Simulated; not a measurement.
# Cu2SiB: the cost of one run

Program: an electronic-structure code. Level of theory: DFT PBE, scalar-relativistic, plane waves, PAW. These are calculated values, not measurements.

2 further runs of the same task are left out: 1 that didn't finish, 1 set aside as unsound or not needed.

## (1) The structure to begin with

It takes space group P4/mmm (No. 123, tetragonal). The conventional cell has a = 3.245 Å, b = 3.245 Å, c = 4.026 Å, α = 90.00°, β = 90.00°, γ = 90.00°. Around Si (site symmetry 4/mmm) lie 2 B at 2.01 Å and 8 Cu at 2.59 Å. Cu (site symmetry mmm) has 2 B at 1.62 Å and 4 Cu at 2.29 Å and 4 Si at 2.59 Å in its first shell of neighbours. Around B (site symmetry 4/mmm) lie 4 Cu at 1.62 Å and 2 Si at 2.01 Å.

Structure file:

```cif
data_structure
_symmetry_space_group_name_H-M 'P4/mmm'
_symmetry_Int_Tables_number 123
_cell_length_a 3.2455
_cell_length_b 3.2455
_cell_length_c 4.0262
_cell_angle_alpha 90.000
_cell_angle_beta 90.000
_cell_angle_gamma 90.000
_cell_volume 42.41
loop_
_atom_site_label
_atom_site_type_symbol
_atom_site_symmetry_multiplicity
_atom_site_Wyckoff_symbol
_atom_site_fract_x
_atom_site_fract_y
_atom_site_fract_z
_atom_site_occupancy
Si1 Si 1 b 0.00000 0.00000 0.50000 1
Cu1 Cu 2 f 0.50000 0.00000 0.00000 1
B1 B 1 a 0.00000 0.00000 0.00000 1
```

Recipe of the guess: random cell by space group and Wyckoff sites (P4/mmm, No. 123). Its size is a rough estimate.

## (2) A first look at the guess

Input file input.yaml:

```yaml
crystal:
  lattice:
    - [3.24549588, 0.0, 0.0]
    - [0.0, 3.24549588, 0.0]
    - [0.0, 0.0, 4.026174]
  atoms:
    - { symbol: Si, position: [0.0, 0.0, 0.5] }
    - { symbol: Cu, position: [0.5, 0.0, 0.0] }
    - { symbol: Cu, position: [0.0, 0.5, 0.0] }
    - { symbol: B, position: [0.0, 0.0, 0.0] }
basis:
  ecutwfc: 420
kpoints:
  mp_grid: { grid: [6, 6, 4] }
hamiltonian:
  xc: pbe
scf:
  occupations: { method: gaussian, width: 0.1 }
  lower_state_search: "off"
output:
  forces: true
  stress: true
  eigenvalues: true
```

The run is started by

```bash
dft run input.yaml --threads 1 --pin off --max-ram 2560MiB --backend cpu --events-out ev --progress --plain --runs-dir out
```

Q: Estimate wall time and peak memory on 1 thread of Intel Xeon at 2.50GHz (Skylake/Cascade Lake), shared host.

About 5.2 s, with a peak of 0.35 GiB.
